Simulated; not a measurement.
Debugging a rigid scan of one bond length of ClH₄NSiZn, SMILES [SiH3][NH][Zn][Cl] (Python API).

The script reads `clh4nsizn.xyz`:
```text
8

Si    0.04830    0.98110    0.28510
N     0.15310   -0.65050    0.88410
Zn    1.10900   -1.67550   -0.25470
Cl   -0.34530   -2.16010   -2.22120
H    -0.65910    1.00060   -1.05780
H    -0.80360    1.83500    1.21430
H     1.36250    1.62830    0.14490
H    -0.77270   -1.01610    0.94940
```

The script, `scan_clh4nsizn.py`:
```python
# -*- coding: utf-8 -*-
"""Potential curve of ClH4NSiZn along one bond."""

import dft as az
import numpy as np

BASIS = "def2-SVP"
FUNCTIONAL = "r2scan0"

geometry = az.Crystal.molecule_from_extxyz("clh4nsizn.xyz")

symbols = [site.symbol for site in geometry.cartesian_sites]
start = np.array([site.position_ang for site in geometry.cartesian_sites])
axis = (start[1] - start[0]) / np.linalg.norm(start[1] - start[0])
moving = [1, 2, 3, 7]
lengths, energies = [1.48, 1.6, 1.74, 1.92, 2.18, 2.61, 3.13, 3.83], []
for length in lengths:
    xyz = start.copy()
    xyz[moving] += (length - np.linalg.norm(start[1] - start[0])) * axis
    point = az.Crystal.molecule()
    for symbol, xyz in zip(symbols, xyz):
        point = point.atom(symbol, xyz.tolist())
    model = (
        point.calculation()
        .basis(gaussian=BASIS)
        .functional(FUNCTIONAL)
        .spin("collinear")
    )
    rep = model.report
    energies.append(rep["free_energy_ev"])
    print(f"r = {length:6.3f} A  E = {energies[-1]:.5f} eV  <S^2> = {abs(rep['mean_field']['state']['spin_squared']):.3f}")

print("energy above the lowest point (eV):", [round(e - min(energies), 3) for e in energies])
```

```console
$ python scan_clh4nsizn.py
Traceback (most recent call last):
  File "scan_clh4nsizn.py", line 29, in <module>
    rep = model.report
          ^^^^^^^^^^^^
AttributeError: 'Calculation' object has no attribute 'report'
$ echo $?
1
```

Why does it end like this?

The fault: the calculation is never run. Mended:

```diff
--- before
+++ after
@@ -28,3 +28,3 @@
     )
-    rep = model.report
+    rep = model.run(threads=1, pin="off").report
     energies.append(rep["free_energy_ev"])
```

With that change:

```console
$ python scan_clh4nsizn.py
r =  1.480 A  E = -70355.45428 eV  <S^2> = 0.000
r =  1.600 A  E = -70356.57009 eV  <S^2> = 0.000
r =  1.740 A  E = -70356.92056 eV  <S^2> = 0.000
r =  1.920 A  E = -70356.61047 eV  <S^2> = 0.000
r =  2.180 A  E = -70355.59424 eV  <S^2> = 0.000
r =  2.610 A  E = -70353.80905 eV  <S^2> = 0.000
r =  3.130 A  E = -70352.85219 eV  <S^2> = 0.856
r =  3.830 A  E = -70352.64758 eV  <S^2> = 1.004
energy above the lowest point (eV): [1.466, 0.35, 0.0, 0.31, 1.326, 3.112, 4.068, 4.273]
```

Notes:
- Total energies depend on the basis set; only differences at equal settings carry meaning.
- The rest of the molecule is held rigid at a force-field or estimated start geometry, and the basis set is modest; single-reference methods fail as a bond breaks.
- The expectation value of S² is noticeably off S(S+1) in at least one run, so that state is spin-contaminated.
- Run time: 3.3 min on 1 thread of Arm Neoverse V2 (shared host), peak memory 0.51 GiB.

(A comment or docstring line of the script was reworded after the run, the code is as it ran; lines on the test bed's own set-up are left out of the output.)
